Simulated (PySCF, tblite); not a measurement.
# C₂H₉Ge₂NS: geometry, infrared bands and NMR shifts

Wanted: the infrared bands and NMR shifts of C₂H₉Ge₂NS (`C[C](=S)[GeH2][NH][GeH3]`), by calculation.

The runs use tblite 0.8.0 and PySCF 2.14.0, with density-fitted response routines of our own; the level of theory stands in each step. All values are computed, except where a source is named. Atoms are numbered from 0 throughout.

### Step 1. The starting structure

15 atoms, charge 0, multiplicity 1; geometry from: force field or distance geometry start.

Bonds of the start (Å): C0–C1 1.51, C1–S2 1.43, C1–Ge3 1.92, Ge3–N4 1.86, N4–Ge5 1.86, C0–H6 1.12, C0–H7 1.11, C0–H8 1.11, Ge3–H9 1.56, Ge3–H10 1.56, N4–H11 1.05, Ge5–H12 1.55, Ge5–H13 1.56, Ge5–H14 1.55.

### Step 2. Optimising the geometry with GFN2-xTB

What the job is given:

```
{"job": {"kind": "relax", "xc": "GFN2-xTB", "basis": "xTB"}, "charge": 0, "multiplicity": 1}
C      1.943300     0.969400     0.534200
C      1.368200     0.007900    -0.471300
S      1.715400     0.116500    -1.850200
Ge     0.180600    -1.390800     0.099000
N     -1.491200    -1.182900    -0.685800
Ge    -2.209300     0.416700    -0.051900
H      1.621100     2.010300     0.276900
H      1.572400     0.741800     1.559400
H      3.049200     0.911800     0.542200
H      0.018200    -1.363800     1.653700
H      0.772200    -2.770600    -0.307500
H     -1.326800    -1.051900    -1.713900
H     -3.606700     0.647700    -0.669200
H     -1.268100     1.595600    -0.432600
H     -2.342900     0.350200     1.495200
```

Run with:

```console
OMP_NUM_THREADS=1 python probes_run.py task.json out
```

The driver reads the jobs from task.json and runs them one after another.

What it wrote:

```text
step      E/eV     max force
  0    -511.47062   14.727
  1    -512.20446    5.882
  2    -512.63965    3.477
  3    -512.78615    2.464
  4    -512.84964    0.449
  5    -512.86369    0.392
  6    -512.89952    0.342
  7    -512.90643    0.320
  8    -512.92490    0.323
  9    -512.93890    0.453
 10    -512.95699    0.394
 11    -512.96715    0.252
 12    -512.97224    0.142
 13    -512.97558    0.201
 14    -512.97925    0.203
 15    -512.98258    0.180
 16    -512.98531    0.123
 17    -512.98740    0.096
 18    -512.98920    0.125
 19    -512.99112    0.132
 20    -512.99314    0.105
 21    -512.99497    0.104
 22    -512.99651    0.108
 23    -512.99824    0.113
 24    -513.00030    0.146
 25    -513.00253    0.124
 26    -513.00453    0.106
 27    -513.00636    0.104
 28    -513.00833    0.104
 29    -513.01065    0.118
 30    -513.01276    0.118
 31    -513.01432    0.122
 32    -513.01566    0.125
 33    -513.01689    0.113
 34    -513.01785    0.076
 35    -513.01846    0.053
 36    -513.01880    0.036
 37    -513.01904    0.039
 38    -513.01925    0.032
 39    -513.01938    0.026
 40    -513.01945    0.019
 41    -513.01952    0.022
 42    -513.01962    0.029
 43    -513.01975    0.038
 44    -513.01989    0.038
 45    -513.02000    0.028
 46    -513.02009    0.021
 47    -513.02020    0.025
 48    -513.02035    0.035
 49    -513.02058    0.040
 50    -513.02088    0.052
 51    -513.02128    0.055
 52    -513.02172    0.063
 53    -513.02216    0.054
 54    -513.02256    0.048
 55    -513.02294    0.045
 56    -513.02335    0.052
 57    -513.02385    0.055
 58    -513.02446    0.075
 59    -513.02512    0.073
 60    -513.02569    0.069
 61    -513.02612    0.070
 62    -513.02657    0.055
 63    -513.02705    0.105
 64    -513.02745    0.051
 65    -513.02787    0.057
 66    -513.02818    0.043
 67    -513.02845    0.039
 68    -513.02875    0.043
 69    -513.02903    0.054
 70    -513.02921    0.035
 71    -513.02942    0.040
 72    -513.02973    0.057
 73    -513.03035    0.104
 74    -513.03092    0.121
 75    -513.03156    0.091
 76    -513.03203    0.048
 77    -513.03237    0.043
 78    -513.03260    0.038
 79    -513.03275    0.119
 80    -513.03302    0.055
 81    -513.03331    0.030
 82    -513.03354    0.029
 83    -513.03366    0.030
 84    -513.03377    0.025
 85    -513.03388    0.032
 86    -513.03405    0.037
 87    -513.03425    0.036
 88    -513.03444    0.029
 89    -513.03458    0.030
 90    -513.03472    0.035
 91    -513.03489    0.031
 92    -513.03511    0.035
 93    -513.03539    0.037
 94    -513.03580    0.048
 95    -513.03644    0.064
 96    -513.03730    0.080
 97    -513.03824    0.094
 98    -513.03925    0.117
 99    -513.03992    0.141
100    -513.04149    0.115
101    -513.04291    0.124
102    -513.04451    0.082
103    -513.04553    0.154
104    -513.04691    0.079
105    -513.04810    0.086
106    -513.05030    0.092
107    -513.05288    0.101
108    -513.05404    0.108
109    -513.05444    0.140
110    -513.05539    0.079
111    -513.05580    0.085
112    -513.05653    0.094
113    -513.05742    0.098
114    -513.05859    0.083
115    -513.05977    0.076
116    -513.06057    0.054
117    -513.06106    0.050
118    -513.06148    0.057
119    -513.06185    0.054
120    -513.06210    0.037
121    -513.06228    0.065
122    -513.06245    0.045
123    -513.06268    0.027
124    -513.06282    0.027
125    -513.06293    0.024
126    -513.06299    0.021
127    -513.06308    0.018
128    -513.06319    0.021
129    -513.06329    0.015
130    -513.06334    0.013
131    -513.06337    0.014
132    -513.06341    0.015
133    -513.06347    0.020
134    -513.06358    0.028
135    -513.06373    0.032
136    -513.06390    0.034
137    -513.06407    0.033
138    -513.06421    0.026
139    -513.06432    0.026
140    -513.06443    0.027
141    -513.06459    0.042
142    -513.06490    0.058
143    -513.06549    0.069
144    -513.06647    0.096
145    -513.06703    0.097
146    -513.06712    0.174
147    -513.06855    0.039
148    -513.06874    0.027
149    -513.06896    0.028
150    -513.06920    0.029
151    -513.06938    0.029
152    -513.06955    0.025
153    -513.06967    0.027
154    -513.06977    0.026
155    -513.06985    0.023
156    -513.06996    0.024
157    -513.07003    0.020
158    -513.07013    0.020
159    -513.07025    0.018
160    -513.07036    0.020
161    -513.07047    0.022
162    -513.07059    0.028
163    -513.07073    0.026
164    -513.07080    0.071
165    -513.07104    0.048
166    -513.07124    0.059
167    -513.07149    0.034
168    -513.07175    0.047
169    -513.07193    0.025
170    -513.07209    0.022
171    -513.07219    0.021
172    -513.07225    0.025
173    -513.07232    0.023
174    -513.07238    0.018
175    -513.07247    0.019
176    -513.07252    0.024
177    -513.07258    0.022
178    -513.07262    0.017
179    -513.07266    0.016
180    -513.07271    0.017
181    -513.07275    0.013
182    -513.07278    0.013
183    -513.07280    0.011
184    -513.07281    0.010
```

Hardware: 1 thread of Arm Neoverse V1, shared host.

The steps of the relaxation: (not every step is listed)

```csv
step,energy from step 0 (eV),largest force (eV/Å)
0,0.0000,14.7268
1,-0.7338,5.8823
2,-1.1690,3.4767
3,-1.3155,2.4642
4,-1.3790,0.4490
5,-1.3931,0.3918
6,-1.4289,0.3424
7,-1.4358,0.3196
8,-1.4543,0.3229
25,-1.5319,0.1241
42,-1.5490,0.0293
59,-1.5545,0.0727
76,-1.5614,0.0475
93,-1.5648,0.0372
110,-1.5848,0.0789
127,-1.5925,0.0181
144,-1.5958,0.0958
161,-1.5999,0.0219
178,-1.6020,0.0172
179,-1.6020,0.0157
180,-1.6021,0.0172
181,-1.6021,0.0132
182,-1.6022,0.0130
183,-1.6022,0.0107
184,-1.6022,0.0098
```

Distances of close pairs at the start and the end, largest changes first:

```csv
bond,before (Å),after (Å),change (Å)
C1–S2,1.426,1.622,+0.196
C1–Ge3,1.921,1.984,+0.063
Ge5–H14,1.554,1.492,-0.062
Ge3–H9,1.563,1.508,-0.056
Ge3–H10,1.555,1.500,-0.055
Ge5–H12,1.545,1.495,-0.050
Ge5–H13,1.556,1.509,-0.047
N4–Ge5,1.864,1.818,-0.046
```

The end geometry stands in the next job.

### Step 3. Infrared spectrum with GFN2-xTB

What the job is given:

```
{"job": {"kind": "ir", "xc": "GFN2-xTB", "basis": "xTB"}, "charge": 0, "multiplicity": 1}
C      1.832041     1.010370     0.518082
C      1.718536    -0.204013    -0.323560
S      2.728668    -0.505207    -1.556881
Ge     0.231723    -1.473202     0.017002
N     -1.351996    -0.849998    -0.639202
Ge    -2.248825     0.595297     0.002788
H      0.883772     1.555968     0.498492
H      2.004864     0.712658     1.554924
H      2.638552     1.662302     0.186904
H      0.002130    -1.638993     1.497996
H      0.504320    -2.765384    -0.694017
H     -1.465308    -0.994798    -1.632554
H     -3.643172     0.507389    -0.528039
H     -1.640405     1.911489    -0.413637
H     -2.199312     0.484110     1.489790
```

What it wrote:

```text
mode    cm-1     km/mol
  1      18.3      2.63
  2      40.6      2.04
  3      95.7      0.26
  4     102.0      1.66
  5     121.0      2.48
  6     133.6      1.89
  7     167.6      2.55
  8     258.4      4.09
  9     356.4     15.59
 10     398.0    103.33
 11     422.7     18.83
 12     473.2     17.31
 13     495.5      1.40
 14     550.5    133.82
 15     590.8     89.55
 16     662.1    582.13
 17     676.7     92.14
 18     728.5    254.86
 19     757.0     89.25
 20     782.7    110.18
 21     818.7    151.40
 22     848.1    136.61
 23     889.8      8.21
 24     952.1      2.70
 25    1103.3    105.58
 26    1112.9     22.79
 27    1218.1     57.48
 28    1368.2     20.66
 29    1438.3      9.22
 30    1445.7      4.38
 31    1908.3     67.78
 32    1915.8    474.23
 33    2014.5    340.40
 34    2022.5    445.85
 35    2080.3    468.25
 36    2939.7      7.83
 37    2968.9      3.82
 38    3021.7     19.10
 39    3406.2      2.29
```

Hardware: 1 thread of Arm Neoverse V1, shared host.

The strongest bands and the atoms that carry them (share of the mass-weighted mode):

```csv
cm⁻¹,km/mol,atoms
662,582.1,"H9 37 %, H10 21 %, N4 17 %"
728,254.9,"N4 35 %, H10 25 %, H9 16 %"
819,151.4,"H14 39 %, H12 28 %, H13 26 %"
848,136.6,"H13 52 %, H12 28 %, H14 18 %"
1916,474.2,"H9 48 %, H13 37 %"
2014,340.4,"H10 76 %, H9 15 %"
2022,445.9,"H12 60 %, H14 24 %"
2080,468.2,"H14 66 %, H12 31 %"
```

### Step 4. Shielding tensors: PBE0/pcSseg-1

The job, as its differences from that of step 3:

```diff
@@ -1,2 +1,2 @@
-{"job": {"kind": "ir", "xc": "GFN2-xTB", "basis": "xTB"}, "charge": 0, "multiplicity": 1}
+{"job": {"kind": "nmr", "xc": "PBE0", "basis": "pcSseg-1"}, "charge": 0, "multiplicity": 1}
 C      1.832041     1.010370     0.518082
```

With the program's defaults for keys left out, this is: GIAO PBE0/pcSseg-1 NMR shielding, non-relativistic, gas phase.

What it wrote:

```text
coarse grid: 58880 points
cycle   1  E = -4687.1280893857  dE = -8.279e-01  |g| = 1.269e+00  |ddm| = 3.831e+00
cycle   2  E = -4686.9868721164  dE =  1.412e-01  |g| = 1.440e+00  |ddm| = 1.493e+00
cycle   3  E = -4687.2311786861  dE = -2.443e-01  |g| = 3.320e-01  |ddm| = 1.167e+00
cycle   4  E = -4687.2557952482  dE = -2.462e-02  |g| = 1.137e-01  |ddm| = 3.803e-01
cycle   5  E = -4687.2582459656  dE = -2.451e-03  |g| = 4.047e-02  |ddm| = 1.310e-01
cycle   6  E = -4687.2586620757  dE = -4.161e-04  |g| = 6.931e-03  |ddm| = 4.380e-02
cycle   7  E = -4687.2586725768  dE = -1.050e-05  |g| = 1.345e-03  |ddm| = 8.774e-03
cycle   8  E = -4687.2586729773  dE = -4.005e-07  |g| = 3.715e-04  |ddm| = 1.664e-03
final grid: 119584 points
cycle   9  E = -4687.2586375112  dE = -1.016e-08  |g| = 5.352e-04  |ddm| = 1.652e-03
cycle  10  E = -4687.2586373377  dE =  1.735e-07  |g| = 9.742e-04  |ddm| = 1.354e-03
cycle  11  E = -4687.2586375614  dE = -2.237e-07  |g| = 1.562e-04  |ddm| = 1.035e-03
cycle  12  E = -4687.2586375663  dE = -4.887e-09  |g| = 8.217e-06  |ddm| = 1.317e-04
cycle  13  E = -4687.2586375663  dE = -4.547e-12  |g| = 5.886e-06  |ddm| = 1.252e-05
converged SCF energy = -4687.2586375663

GIAO shielding tensors (ppm)
atom      isotropic    diamagn.    paramagn.     s11        s22        s33       span
  0 C      134.287     248.579    -114.292     99.644    126.746    176.470     76.825
  1 C     -139.933     264.268    -404.201   -343.195   -232.766    156.162    499.357
  2 S     -843.056    1057.198   -1900.254  -2576.567   -530.707    578.106   3154.673
  3 Ge    1416.849    2755.843   -1338.994   1329.349   1397.999   1523.199    193.851
  4 N      265.830     329.148     -63.318    244.225    262.465    290.800     46.575
  5 Ge    1463.017    2756.559   -1293.541   1341.238   1392.676   1655.138    313.900
  6 H       27.810      31.328      -3.518     23.877     28.620     30.931      7.054
  7 H       28.003      29.576      -1.573     24.653     28.112     31.244      6.591
  8 H       28.207      29.805      -1.598     25.539     26.916     32.165      6.626
  9 H       26.552      29.741      -3.189     21.184     21.831     36.642     15.458
 10 H       26.994      29.195      -2.201     20.460     22.195     38.325     17.865
 11 H       32.098      33.288      -1.190     21.282     29.632     45.381     24.099
 12 H       27.073      28.346      -1.273     19.731     22.192     39.296     19.565
 13 H       26.863      29.690      -2.826     19.542     22.835     38.212     18.670
 14 H       27.262      29.648      -2.386     20.877     23.361     37.547     16.670
```

It took 61 s on 1 thread of Arm Neoverse V1, shared host; peak memory 1 GiB.

Shifts follow as δ = σ(reference) − σ, with reference shieldings (ppm) from runs at the same level and on the same kind of geometry: 1H TMS 31.72, 13C TMS 186.9, 15N NH3 267.7, 33S CS2 504, 73Ge GeMe4 1331. The references are single molecules in the gas phase, so shifts against H2O, NH3, PH3, H3PO4 or CFCl3 are not on the usual liquid scales and can be off by tens of ppm. Atoms listed in one row are averaged.

```csv
atoms,environment,σ (ppm),δ (ppm)
C1,thiocarbonyl carbon,-139.9,326.9
C0,methyl carbon,134.3,52.6
"H9, H10","hydrogen on a germanium bonded to C, N",26.77,4.94
"H12, H13, H14",hydrogen on a germanium bonded to N,27.07,4.65
"H6, H7, H8",hydrogen on a methyl carbon,28.01,3.71
H11,hydrogen on a nitrogen bonded to 2 Ge,32.10,-0.38
S2,thione sulfur,-843,1347
Ge3,"germanium bonded to C, N, 2 H",1417,-86
Ge5,"germanium bonded to N, 3 H",1463,-132
N4,"nitrogen bonded to 2 Ge, H",265.8,1.9
```

The run also stored atomic charges by several schemes (e):

```csv
atoms,Mulliken,IAO,Hirshfeld,ESP fit
C0,-0.16,-0.43,-0.12,-0.17
C1,-0.62,-0.28,-0.03,0.07
S2,-0.04,-0.05,-0.11,-0.21
Ge3,0.76,0.74,0.36,0.37
N4,-0.93,-0.86,-0.34,-0.69
Ge5,0.42,0.62,0.34,0.38
```

Mayer bond orders: C0–C1 1.01, C1–S2 1.88, C1–Ge3 0.71, Ge3–N4 0.90, N4–Ge5 0.88.

The fields below are evaluated on a grid from the run's orbitals.

Frontier orbitals at PBE0/pcSseg-1, with the share of their density that lies nearest to each atom:

```csv
orbital,energy (eV),lies on
HOMO,-6.15,S2 69 %; C1 8 %; N4 6 %
LUMO,-2.31,C1 42 %; S2 41 %
```

ELF in a plane through or near 6 of the atoms.

Ten even steps from ' ' (0.00) to '@' (1.00):
```
                                                        
                                                        
                        ::::..                          
                      **@@@@@@==                        
                      ##@@@@@@--                        
            ::====    ==@@@@##..    ..                  
          ..==****::  ..----::::--++==::                
        ..--++****++==++::..::##****##==..              
        ..--++**##**--%%##::==%%====##--    ====        
          ..::::==::--++**::--**%%%%==::++@@@@@@##      
                ::%%%%**::  ..--==..--::**@@@@@@@@      
            ::**##==++**==..  ..--..##++--@@@@@@@@      
          --@@@@@@**##@@@@%%  ==##++::..==%%@@@@**      
          --@@@@@@****@@@@%%  **@@@@%%--....::..        
            ::**++..::##%%..  --%%@@##::                
                                ::--::                  
                                                        
                                                        
                                                        
                                                        
```
The map spans 12.5 Å across and 10.9 Å up, centred on the molecule. Atoms in the plane (x, y in Å): C1 (-1.7, 0.4), N4 (1.4, 0.9), Ge5 (2.2, -0.7), H6 (-1.0, -1.6), H8 (-2.7, -1.5), H12 (3.6, -0.5).

On the surface of density 0.002 e/bohr³ the electrostatic potential runs from -1.04 V near S2 to 1.48 V near H11.

### Step 5. Outcome

| quantity | value |
| --- | --- |
| strongest single infrared mode (GFN2-xTB) | 662 cm⁻¹, 582 km/mol |
| zero-point energy (GFN2-xTB) | 59.0 kcal/mol |
| 13C shifts against TMS (PBE0/pcSseg-1) | 326.9, 52.6 ppm |
| 1H shifts against TMS (PBE0/pcSseg-1, means over atoms taken as alike) | 4.94, 4.65, 3.71, -0.38 ppm |
| 33S shifts against CS2 (PBE0/pcSseg-1) | 1347 ppm |
| 73Ge shifts against GeMe4 (PBE0/pcSseg-1) | -86, -132 ppm |
| 15N shifts against NH3 (PBE0/pcSseg-1) | 1.9 ppm |
| surface potential, least and greatest | -1.04 V and 1.48 V |

**Reading.** Relaxing lowered the energy by 1.602 eV in 184 steps; the close pair that moved most is C1–S2, from 1.426 to 1.622 Å. No mode is imaginary among the 39: a minimum at this level. The strongest single mode, at 662 cm⁻¹, has its largest shares on H9, H10 and N4 (the list is cut at 3 atoms). Unscaled tight-binding wavenumbers are off by several per cent, some by more. Its intensities can rank the bands wrongly. The most deshielded carbon is C1 (thiocarbonyl carbon), at 326.9 ppm: low-lying n→π* states of the double bond to the heteroatom give a large paramagnetic term (-404 ppm). At PBE0/pcSseg-1: The widest tensor belongs to S2: span 3155 ppm, with a paramagnetic part of -1900 ppm. At PBE0/pcSseg-1, counted by nearest atom on the grid, the HOMO lies on S2 69 %; C1 8 %, the LUMO on C1 42 %; S2 41 %. Spin-orbit coupling is left out, which matters for shieldings and couplings at and beside the heavy atoms.
